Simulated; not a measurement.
# SiGeO4: random occupations of a lattice, part 2 of 3

This session takes SiGeO4 and sets out to place the elements on a lattice in several ways and compare the relaxed cells.

DFT PBE, scalar-relativistic, plane waves, PAW. The steps go on from the part before.

## Step 4: The final cell at tighter settings

input.yaml

```yaml
crystal:
  lattice:
    - [4.332781, -4.332547, -8.0e-06]
    - [-4.383908, -4.383673, -2.0e-06]
    - [0.025567, 4.358104, -5.597169]
  atoms:
    - { symbol: O, position: [0.7494963091, 0.4351047503, 0.4994225032] }
    - { symbol: O, position: [0.499497871, 0.185104203, 0.9994209924] }
    - { symbol: O, position: [0.2494950634, 0.935104203, 0.4994225155] }
    - { symbol: O, position: [0.9994980576, 0.6851052753, 0.9994229356] }
    - { symbol: O, position: [0.7494727227, 0.0656052603, 0.4994222703] }
    - { symbol: O, position: [0.499475665, 0.8156066126, 0.9994228336] }
    - { symbol: O, position: [0.249472044, 0.5656079283, 0.4994232828] }
    - { symbol: O, position: [0.9994742824, 0.3156066932, 0.9994206469] }
    - { symbol: O, position: [0.9216615177, 0.1253440566, 0.2494225556] }
    - { symbol: O, position: [0.6716640499, 0.8753447014, 0.7494245026] }
    - { symbol: O, position: [0.4216630146, 0.6253426742, 0.2494228333] }
    - { symbol: O, position: [0.1716638203, 0.3753443307, 0.7494219734] }
    - { symbol: O, position: [0.3273064412, 0.1253685531, 0.2494217247] }
    - { symbol: O, position: [0.0773065291, 0.8753667722, 0.7494203968] }
    - { symbol: O, position: [0.8273067726, 0.6253653332, 0.24942052] }
    - { symbol: O, position: [0.5773074033, 0.3753671017, 0.7494195904] }
    - { symbol: Si, position: [0.6244845101, 0.1253540835, 0.2494236422] }
    - { symbol: Si, position: [0.3744825187, 0.8753562418, 0.749423475] }
    - { symbol: Si, position: [0.1244881653, 0.6253583836, 0.249423387] }
    - { symbol: Si, position: [0.8744859801, 0.3753512798, 0.7494229412] }
    - { symbol: Ge, position: [0.7494857169, 0.7503514593, 0.4994217402] }
    - { symbol: Ge, position: [0.4994870919, 0.5003526172, 0.999422337] }
    - { symbol: Ge, position: [0.2494854915, 0.2503593983, 0.4994226871] }
    - { symbol: Ge, position: [0.9994806257, 0.0003512329, 0.9994207609] }
basis:
  ecutwfc: 420
kpoints:
  mp_grid: { grid: [4, 4, 4] }
hamiltonian:
  xc: pbe
scf:
  occupations: { method: gaussian, width: 0.02 }
  n_extra_bands: 12
output:
  forces: true
  stress: true
  eigenvalues: true
  populations: true
  dos:
    method: { smearing: { sigma: 0.1, scheme: gaussian } }
    projected: true
    de: 0.02
  write_density: true
  write_potential: true
  elf: true
  volumetric_format: npy
```

Started as:

```console
$ dft run input.yaml --threads 4 --pin off --max-ram 9216MiB --backend cpu --events-out ev --progress --plain --runs-dir out
```

The log of the run:

```text
Warning: the atoms were moved onto the symmetric positions of the space group found under crystal.symmetry.tolerance 1.0e-5 (fractional; no operation is sought that the atoms, as they stand in a round, miss by more than twice it, and no atom is moved by as much as it), and the run uses the moved positions. Before a round's move an operation carried an atom to 6.24e-5 Å from where it should land, the largest such distance. Atom 23 (counting from 0) moved farthest, by 3.12e-5 Å; the longest move in fractions of the cell, of whichever atom, is 0.60 of the tolerance, in 1 round. To run the atoms as typed, lower crystal.symmetry.tolerance until the operations that they miss are no longer found, or set crystal.symmetry.detect: false (a key that needs symmetry detection or time reversal refuses this as the deck is read). The positions used, in the order of the run's atom list: position: [0.7494966481437499, 0.43510412864375, 0.49942221032083334]; position: [0.49949664814374994, 0.18510412864374998, 0.9994222103208333]; position: [0.24949664814374997, 0.93510412864375, 0.49942221032083334]; position: [0.9994966481437499, 0.68510412864375, 0.9994222103208333]; position: [0.74947349053125, 0.06560613348124998, 0.49942221032083334]; position: [0.49947349053125, 0.81560613348125, 0.9994222103208333]; position: [0.24947349053125, 0.56560613348125, 0.49942221032083334]; position: [0.99947349053125, 0.31560613348125, 0.9994222103208333]; position: [0.9216626243125, 0.1253430293375, 0.24942221032083334]; position: [0.6716626243125, 0.8753430293375, 0.7494222103208333]; position: [0.4216626243125, 0.6253430293375, 0.24942221032083334]; position: [0.17166262431249998, 0.3753430293375, 0.7494222103208333]; position: [0.3273075143625, 0.1253672327875, 0.24942221032083334]; position: [0.07730751436249998, 0.8753672327875001, 0.7494222103208333]; position: [0.8273075143624999, 0.6253672327875, 0.24942221032083334]; position: [0.5773075143624999, 0.3753672327875, 0.7494222103208333]; position: [0.6244850693375, 0.1253551310625, 0.24942221032083334]; position: [0.3744850693375, 0.8753551310625, 0.7494222103208333]; position: [0.12448506933749998, 0.6253551310625, 0.24942221032083334]; position: [0.8744850693375, 0.3753551310625, 0.7494222103208333]; position: [0.7494850693375, 0.7503551310625, 0.49942221032083334]; position: [0.4994850693375, 0.5003551310625, 0.9994222103208333]; position: [0.2494850693375, 0.2503551310625, 0.49942221032083334]; position: [0.9994850693375, 0.00035513106249999743, 0.9994222103208333]; The lattice was moved too: crystal.lattice misses the space group found at crystal.symmetry.tolerance 1.0e-5 in a digit that the deck types, which is why this is a warning: making the lattice exact moves one of its numbers by a whole unit of that number's last typed decimal, or more. The operation that it misses by the most changes a squared length by the fraction 5.17e-6. The run uses the lattice that is a stretch of the typed one, with no rotation, onto the one that keeps every operation to a double's rounding (on a very oblique basis the stretch itself rounds by more); the deck's lattice vector that moved farthest moved by 8.70e-6 Å. To run the lattice as typed, set crystal.symmetry.tolerance under 5.17e-6, the least fraction by which an operation that the lattice misses changes a squared length (the same key also sets how far an atom may lie from its image, so lowering it can lose operations that the atoms keep only within it), or set crystal.symmetry.detect: false, as for the atoms. crystal.lattice made exact, in Å and degrees: [[4.332781000002802, -4.332547000004571, -3.2314311671024183e-7], [-4.383907999999278, -4.3836730000011785, -2.1080995953918642e-8], [0.02556330473441838, 4.35811022219386, -5.597173827892246]]. Pasted over the deck's crystal.lattice, beside positions in fractional coordinates, it runs the same cell (given as lengths and angles, that cell in the form's own orientation, a rigid turn of the misfit's size from the one run here, for which a checkpoint.post_process_only pass over this run's state can be refused: where this run relaxes nothing, give such a pass this deck's own crystal.lattice, as typed; behind a relaxation, as crystal.lattice, the state's own cell, identity.cell in its checkpoint.json), and a matrix so pasted ends this notice, except on a very skew basis of the lattice, where the rounding of the pasted numbers themselves can read as a misfit: the cell is then moved again, and that move is told again. The lattice as run is in this notice's lattice.as_run_ang field (Run.prep()["deck_notices"] in Python, the deck_notice line of an events file, deck_notices of dft run --dry-run=json, or deck_notices in record.json in the deck's checkpoint.write directory).
Warning: RAYON_NUM_THREADS=4 ignored (pool sized by the plan → 4); use --threads N
scf.n_extra_bands = 12 over 84 filled bands (N_el = 168.0): the run solves 96 bands
Engine: dft, x86_64-unknown-linux-gnu
Pseudopotentials: kind: paw
Pseudopotential: O, paw, valence charge 6, recommended cutoff 420 eV (normal), O.paw
Pseudopotential: Si, paw, valence charge 4, recommended cutoff 420 eV (normal), Si.paw
Pseudopotential: Ge, paw, valence charge 14, recommended cutoff 420 eV (normal), Ge.paw
Functional definition: PBE
  parameter kappa = 0.804
  parameter beta = 0.06672455060314922
  exchange = pbe_x(kappa = kappa, mu = beta*pi^2/3)
  correlation = pbe_c(beta = beta)
Crystal: 24 atoms, lattice volume = 212.620 Å³
Basis set: ecut = 420 eV, 4163 PW (Γ), exchange–correlation on 90×90×96 points (8 copies of the dense FFT grid, shifted against one another)
Bands: 96, of which v1, the nominal top of the filled ones, is band 84 counted from 1 (83 counted from 0)
Symmetry: 16 space group operations
Space group: P2/m (ITA 10), of the structure as read, at distance tolerance 6.0e-5 Å
k-points: 24 of 64
Non-local potential: O, projectors of the file, l = 0: 2, l = 1: 2, l = 2: 1
Non-local potential: Si, projectors of the file, l = 0: 2, l = 1: 2, l = 2: 2
Non-local potential: Ge, projectors of the file, l = 0: 2, l = 1: 2, l = 2: 3, l = 3: 1
PAW form: soft (Blöchl's): semilocal exchange-correlation on the pseudo side does not see the compensation charge
PAW one-centre angular grid: O, 110 points (default); XC on 64 Gauss nodes
PAW one-centre angular grid: Si, 110 points (default); XC on 64 Gauss nodes
PAW one-centre angular grid: Ge, 590 points (default); XC on 64 Gauss nodes
Initial density: superposition of atomic densities (neutral atoms: chi_scale 0, normalization atom), corrected by the library's trained network
Initial wavefunctions: pseudopotential atomic-orbital guess
Functional: x = pbe(κ = 0.804, μ = 0.2195149727645171), c = pbe(β = 0.06672455060314922)
SCF iter   1: F=—  HF=-28812.118072 eV  |F-HF|=—  |Δ(HF+E_count)|=         —  Δρ=1.94e-3  dr2=3.67e-3  ethr=1.77e-3  ⟨swp⟩=6.2  Hψ=9144  notcnv=0  defer=6
preconditioner: auto → Resta (q_TF=auto, 2.623 Å⁻¹)  ε∞=4.0  [insulator: Δε(μ)=2.715 eV  Ē_g=18.924 eV  σ=0.020 eV  W_gap=1.00  n_scr=60 (ndim 8)  ℏωp=33.0 eV  f_vac=0.000  D(μ)=0.00/eV (n_scr^D=0)  ε∞_Penn≈4.0]
SCF iter   2: F=—  HF=-28812.118647 eV  |F-HF|=—  |Δ(HF+E_count)|=   5.76e-4  Δρ=1.17e-3  dr2=1.14e-3  ethr=2.18e-6  ⟨swp⟩=2.8  Hψ=5110  notcnv=0  defer=142
SCF iter   3: F=—  HF=-28812.119619 eV  |F-HF|=—  |Δ(HF+E_count)|=   9.72e-4  Δρ=4.26e-4  dr2=2.39e-4  ethr=6.81e-7  ⟨swp⟩=2.1  Hψ=3543  notcnv=0  defer=142
SCF iter   4: F=—  HF=-28812.119700 eV  |F-HF|=—  |Δ(HF+E_count)|=   8.16e-5  Δρ=8.50e-5  dr2=1.53e-5  ethr=1.42e-7  ⟨swp⟩=2.3  Hψ=3762  notcnv=0  defer=142
SCF iter   5: F=—  HF=-28812.119627 eV  |F-HF|=—  |Δ(HF+E_count)|=   7.37e-5  Δρ=3.89e-5  dr2=2.20e-6  ethr=9.10e-9  ⟨swp⟩=2.0  Hψ=4137  notcnv=0  defer=142
SCF iter   6: F=—  HF=-28812.119627 eV  |F-HF|=—  |Δ(HF+E_count)|=   7.06e-7  Δρ=1.17e-5  dr2=2.41e-7  ethr=1.31e-9  ⟨swp⟩=2.0  Hψ=4137  notcnv=0  defer=142
SCF iter   7: F=-28812.119627 eV  HF=-28812.119627 eV  |F-HF|=2.42e-9  |Δ(HF+E_count)|=   1.38e-8  Δρ=3.76e-6  dr2=2.95e-8  ethr=5.95e-11  ⟨swp⟩=14.1  Hψ=18112  notcnv=0
SCF 1 converged in 7 iterations: F = -28812.119627 eV  dr2 = 2.95e-8
SCF converged after 7 iterations
Free energy (F): -28812.119627 eV
Harris-Foulkes:  -28812.119627 eV  (|F-HF|=2.42e-9)
Internal energy: -28812.119627 eV  (E = F + TS)
E sigma→0 (E₀):  -28812.119627 eV
Fermi energy:    11.266356 eV
--- Per-component energies (eV) ---
  E_band       = -326.431693
  E_kinetic    = 3477.168859
  E_local      = -14419.372351  (includes V_loc(G=0)·N_el)
  E_nonlocal   = 2559.655563
  E_hartree    = 5957.003672
  E_xc         = -1709.406250
  E_vxc        = -1964.130656  (∫ρ·V_xc dr)
  E_paw        = -12699.092485  (= ΣΔE_a)
  E_vpaw       = -1893.803972  (= ΣTr[D̂ρ^β])
  E_aug_tail   = 0.041846  (compensation charges beyond the density's cutoff)
  E_ewald      = -11978.118481
  E_smearing   = -0.000000  (= −TS)
  E_closure    = -0.000000  (closes the sum)
  Σ components = -28812.119627   (vs F -28812.119627, Δ=0.00e0)
--- Forces (eV/Å), atoms counted from 1 ---
  atom   1  O      0.00707405     0.00702721     0.00000000
  atom   2  O      0.00707405     0.00702721     0.00000000
  atom   3  O      0.00707405     0.00702721     0.00000000
  atom   4  O      0.00707405     0.00702721     0.00000000
  atom   5  O     -0.00707405    -0.00702721    -0.00000000
  atom   6  O     -0.00707405    -0.00702721    -0.00000000
  atom   7  O     -0.00707405    -0.00702721    -0.00000000
  atom   8  O     -0.00707405    -0.00702721    -0.00000000
  atom   9  O      0.00455922    -0.00463299    -0.00000000
  atom  10  O      0.00455922    -0.00463299    -0.00000000
  atom  11  O      0.00455922    -0.00463299    -0.00000000
  atom  12  O      0.00455922    -0.00463299    -0.00000000
  atom  13  O     -0.00455922     0.00463299     0.00000000
  atom  14  O     -0.00455922     0.00463299     0.00000000
  atom  15  O     -0.00455922     0.00463299     0.00000000
  atom  16  O     -0.00455922     0.00463299     0.00000000
  atom  17  Si     0.00000000     0.00000000     0.00000000
  atom  18  Si     0.00000000     0.00000000     0.00000000
  atom  19  Si     0.00000000     0.00000000     0.00000000
  atom  20  Si     0.00000000     0.00000000     0.00000000
  atom  21  Ge     0.00000000     0.00000000     0.00000000
  atom  22  Ge     0.00000000     0.00000000    -0.00000000
  atom  23  Ge     0.00000000     0.00000000     0.00000000
  atom  24  Ge     0.00000000     0.00000000     0.00000000
  max |Σ_I F_I| component: 3.47e-18 eV/Å
--- Stress (GPa, compression-positive) ---
        0.151185       0.077256       0.000000
        0.077257       0.159754       0.000000
        0.000000       0.000000       0.063524
  P = ⅓ Tr σ = 0.1248 GPa (1.248 kbar)
--- Band table (eV; the first three rows and the last of 24) ---
  k-point 0: bands = ["-14.8426", "-14.7660", "-14.6786", "-14.6786", "-14.6453", "-14.6453", "-14.5286", "-14.4875", "-14.4533", "-14.4501", "-14.4201", "-14.4201", "-14.4171", "-14.4171", "-14.3855", "-14.3846", "-14.3752", "-14.3752", "-14.3719", "-14.3446", "-11.5406", "-9.5462", "-9.5462", "-9.3850", "-9.3850", "-9.2687", "-9.1130", "-8.6672", "-8.2763", "-8.2763", "-8.1702", "-8.0966", "-8.0966", "-7.9319", "-7.5485", "-7.4013", "-0.4836", "0.6172", "0.7403", "0.7403", "0.7947", "1.6881", "1.6881", "3.6197", "3.8342", "3.8926", "4.1588", "4.2230", "4.2230", "4.3395", "4.3395", "4.4711", "4.5472", "4.8038", "4.9015", "5.0127", "5.0127", "5.5508", "5.5508", "5.6786", "5.7885", "5.7885", "5.8075", "6.0011", "6.0011", "6.1797", "7.1342", "7.1414", "7.4673", "7.6459", "7.6908", "7.7429", "7.7877", "8.0213", "8.0213", "8.3307", "8.3307", "8.6729", "8.6729", "8.6763", "8.6763", "9.0445", "9.0837", "9.9055", "12.6272", "14.8352", "14.8352", "15.6006", "16.2796", "17.1636", "17.1636", "17.1638", "17.4953", "18.3472", "20.0167", "20.0167"]
  k-point 1: bands = ["-14.8008", "-14.7951", "-14.7443", "-14.7234", "-14.5631", "-14.5527", "-14.5463", "-14.5446", "-14.4503", "-14.4446", "-14.4433", "-14.4410", "-14.3953", "-14.3948", "-14.3835", "-14.3796", "-14.3739", "-14.3708", "-14.3692", "-14.3690", "-11.3667", "-10.0838", "-9.8523", "-9.7087", "-9.1885", "-9.0062", "-8.7313", "-8.4950", "-8.4430", "-8.3366", "-8.0872", "-7.9401", "-7.8342", "-7.7837", "-7.6488", "-7.6042", "-0.4567", "-0.1090", "-0.1086", "0.4180", "1.5995", "2.1405", "2.8159", "3.1203", "3.2594", "3.8068", "4.0178", "4.1014", "4.2872", "4.4091", "4.4736", "4.6426", "4.8454", "4.9898", "5.1375", "5.2573", "5.4692", "5.5117", "5.6103", "5.7008", "5.7782", "6.0863", "6.0986", "6.1076", "6.1417", "6.1831", "6.3498", "6.5406", "6.6747", "6.8856", "7.8064", "8.0191", "8.1354", "8.1366", "8.2597", "8.3881", "8.3983", "8.4386", "8.5645", "8.5760", "8.7751", "8.9764", "9.0377", "9.7429", "13.4460", "14.5054", "14.6940", "15.3303", "16.4637", "17.0203", "17.0643", "17.9395", "18.3313", "18.6248", "19.1913", "19.6126"]
  k-point 2: bands = ["-14.8488", "-14.7882", "-14.6746", "-14.6746", "-14.6287", "-14.6287", "-14.5361", "-14.4879", "-14.4617", "-14.4547", "-14.4192", "-14.4192", "-14.4129", "-14.4129", "-14.3849", "-14.3814", "-14.3787", "-14.3787", "-14.3690", "-14.3426", "-10.8595", "-10.8595", "-9.9695", "-9.8281", "-9.0169", "-8.9124", "-8.8312", "-8.4305", "-8.0645", "-8.0645", "-8.0478", "-8.0478", "-7.8766", "-7.8766", "-7.7175", "-7.5638", "-0.3822", "-0.3822", "-0.3794", "-0.2103", "1.9339", "2.6234", "2.8668", "3.2049", "3.8366", "3.8366", "3.9904", "3.9904", "4.2522", "4.5213", "4.5213", "4.8490", "5.1047", "5.1047", "5.3437", "5.3437", "5.3948", "5.3948", "5.5278", "5.5278", "5.6759", "5.8060", "5.8393", "5.8468", "5.8468", "6.1695", "6.2690", "6.3851", "7.0372", "7.4684", "7.4999", "7.5824", "7.7229", "8.3692", "8.3808", "8.4386", "8.5190", "8.6463", "8.6463", "8.7250", "8.7250", "8.8121", "9.2447", "9.2447", "14.2937", "14.3938", "14.6382", "14.6382", "16.1073", "16.6558", "18.2464", "18.2464", "18.6927", "18.9396", "19.4006", "19.5000"]
  k-point 23: bands = ["-14.8475", "-14.7719", "-14.6783", "-14.6783", "-14.6320", "-14.6320", "-14.5284", "-14.4877", "-14.4541", "-14.4534", "-14.4197", "-14.4197", "-14.4143", "-14.4143", "-14.3847", "-14.3836", "-14.3771", "-14.3771", "-14.3706", "-14.3434", "-10.5511", "-10.3266", "-9.9042", "-9.9042", "-9.8135", "-9.8135", "-9.0334", "-8.9952", "-8.0635", "-7.7566", "-7.7566", "-7.6738", "-7.6563", "-7.6416", "-7.5543", "-7.5543", "0.6908", "0.9459", "1.2363", "1.2704", "1.2704", "1.5967", "2.0212", "2.0212", "2.3578", "2.6873", "2.8373", "2.8373", "2.9903", "2.9903", "3.9213", "4.1555", "5.0741", "5.0741", "5.3444", "5.4492", "5.4492", "5.6978", "5.9254", "6.1416", "6.4307", "6.6361", "6.7144", "6.9424", "6.9695", "6.9695", "7.1845", "7.1845", "7.3529", "7.3599", "7.3599", "7.8571", "7.8655", "7.8655", "8.0797", "8.3128", "8.4520", "8.4984", "8.5714", "8.5714", "8.8225", "8.8225", "8.9908", "9.0314", "14.7828", "15.4508", "15.4508", "15.7141", "16.3730", "17.9095", "17.9593", "17.9593", "18.2219", "18.3583", "18.4666", "18.5086"]
--- Löwdin populations: 24 sites ---
  site symbol       q [e]
     0      O      6.7147
     1      O      6.7147
     2      O      6.7147
     3      O      6.7147
     4      O      6.7147
     5      O      6.7147
     6      O      6.7147
     7      O      6.7147
     8      O      6.6938
     9      O      6.6938
    10      O      6.6938
    11      O      6.6938
    12      O      6.6938
    13      O      6.6938
    14      O      6.6938
    15      O      6.6938
    16     Si      2.3920
    17     Si      2.3920
    18     Si      2.3920
    19     Si      2.3920
    20     Ge     12.4899
    21     Ge     12.4899
    22     Ge     12.4899
    23     Ge     12.4899
  spilling = 0.007168 (of n_electrons = 168.000000)
```

Wall time 11 s (4 threads of Intel Xeon Platinum 8375C at 2.90GHz (Ice Lake), shared host); peak memory 1.1 GiB.

By site:

```tsv
atom	Löwdin electrons
O1	6.71
O2	6.71
O3	6.71
O4	6.71
O5	6.71
O6	6.71
O7	6.71
O8	6.71
O9	6.69
O10	6.69
O11	6.69
O12	6.69
O13	6.69
O14	6.69
O15	6.69
O16	6.69
Si17	2.39
Si18	2.39
Si19	2.39
Si20	2.39
Ge21	12.49
Ge22	12.49
Ge23	12.49
Ge24	12.49
```

The Löwdin counts miss 1.20 of the 168 electrons, which the atomic orbitals do not span, so they are no charges.

States per atom in windows of 1 eV from the Fermi level (dos.tsv, pdos.tsv; Gaussians of 0.1 eV), as far up as the solved bands hold all states:

```tsv
from	to	total	O 2p	Ge 4s	Ge 4p	Si 3p	O 2s
-8	-7	0.391	0.289	0.006	0.033	0.040	0.013
-7	-6	0.443	0.344	0.004	0.036	0.034	0.015
-6	-5	0.472	0.395	0.003	0.026	0.025	0.014
-5	-4	0.583	0.535	0.002	0.014	0.011	0.009
-4	-3	0.596	0.568	0.002	0.005	0.004	0.005
-3	-2	0.648	0.632	0.001	0.003	0.001	0.003
-2	-1	0.064	0.063	0.000	0.000	0.000	0.000
-1	0	0.000	0.000	0.000	0.000	0.000	0.000
0	1	0.000	0.000	0.000	0.000	0.000	0.000
1	2	0.002	0.000	0.001	0.000	0.000	0.001
2	3	0.036	0.008	0.014	0.000	0.001	0.008
3	4	0.201	0.065	0.090	0.002	0.008	0.024
4	5	0.097	0.037	0.045	0.001	0.002	0.005
5	6	0.148	0.028	0.006	0.017	0.003	0.021
```

The projections are the largest ones alone and need not add up to the total; deeper states lie under the table's range.

Density in a lattice plane of the grid's cell (edges 6.13 and 6.20 Å, at 0.249 of the third edge), which holds O and Si.

Values in e/Å³, 12 rows by 12 columns:
```
0.08 0.08 0.08 0.08 0.09 0.07 0.08 0.14 0.14 0.08 0.07 0.09
0.08 0.14 0.14 0.08 0.07 0.09 0.08 0.07 0.07 0.08 0.09 0.07
0.22 0.27 0.26 0.22 0.44 0.89 0.49 0.15 0.16 0.51 0.88 0.43
0.50 0.15 0.15 0.51 2.20 6.39 2.55 0.37 0.40 2.57 6.31 2.16
0.50 0.15 0.15 0.51 2.22 6.54 2.57 0.38 0.40 2.61 6.45 2.16
0.22 0.26 0.26 0.22 0.45 0.92 0.50 0.15 0.16 0.51 0.91 0.44
0.08 0.14 0.14 0.08 0.07 0.09 0.08 0.07 0.07 0.08 0.09 0.07
0.08 0.08 0.07 0.08 0.09 0.07 0.08 0.14 0.14 0.08 0.07 0.09
0.49 0.16 0.16 0.51 0.90 0.43 0.22 0.27 0.26 0.22 0.44 0.90
2.48 0.40 0.39 2.64 6.35 2.10 0.51 0.14 0.15 0.52 2.19 6.33
2.43 0.39 0.39 2.61 6.19 2.06 0.51 0.14 0.15 0.52 2.17 6.18
0.47 0.15 0.15 0.47 0.80 0.40 0.22 0.27 0.27 0.22 0.42 0.80
```
Columns run along the first of these edges and rows up along the second, over one cell in 12 and 12 even steps from the bottom left corner. Atoms in the plane (fractional): O at (0.92, 0.13), O at (0.42, 0.63), O at (0.33, 0.13), O at (0.83, 0.63), Si at (0.62, 0.13), Si at (0.12, 0.63).

ELF in the same plane.

Ten even steps from ' ' (0.02) to '@' (0.84):
```
::          ::==++==::    ..........    ::==++==
                                                
                                                
  ..........    ::==++==::          ::==++==::  
::..........::--##@@@@@@##--..  ..--##@@@@@@##--
==::......::++%%@@@@@@@@@@**::  ::**@@@@@@@@@@##
##::..::..--##@@@@##==**%%##--..--##%%**==##@@@@
##::..::..--##@@@@##==**%%##--..--##%%**==##@@@@
==::      ::++%%@@@@@@@@@@**::  ::**@@@@@@@@@@##
::....::....::--##@@@@@@##--..  ..--##@@@@@@**--
  ..........    ::==++==::          ::==++==::  
                                                
                                                
::          ::==++==::    ..........    ::==++==
##--..  ..--##@@@@@@##--::....::....::--##@@@@@@
@@**::  ::**@@@@@@@@@@##==::      ..++%%@@@@@@@@
%%##--..--##%%**++##@@@@##::..::..::##@@@@##++**
%%##--..--##%%**++##@@@@##::..::..::##@@@@##++**
@@**::  ::**@@@@@@@@@@##==::      ::++##@@@@@@@@
##--..  ..==##@@@@@@##--::..::::::..::--##@@@@@@
```
Columns run along the first of these edges and rows up along the second, over one cell in 24 and 20 even steps from the bottom left corner. Atoms in the plane (fractional): O at (0.92, 0.13), O at (0.42, 0.63), O at (0.33, 0.13), O at (0.83, 0.63), Si at (0.62, 0.13), Si at (0.12, 0.63).

Both are smooth fields of the valence electrons: close to the nuclei they are not physical.

The highest ELF values outside the cores: 0.87 beside O, off the lines to its neighbours, 0.6 Å from O; 0.86 on the O–Si line, 0.7 Å from O; 0.85 in the shell around O, 0.6 Å from O.

[end of part 2 of 3]
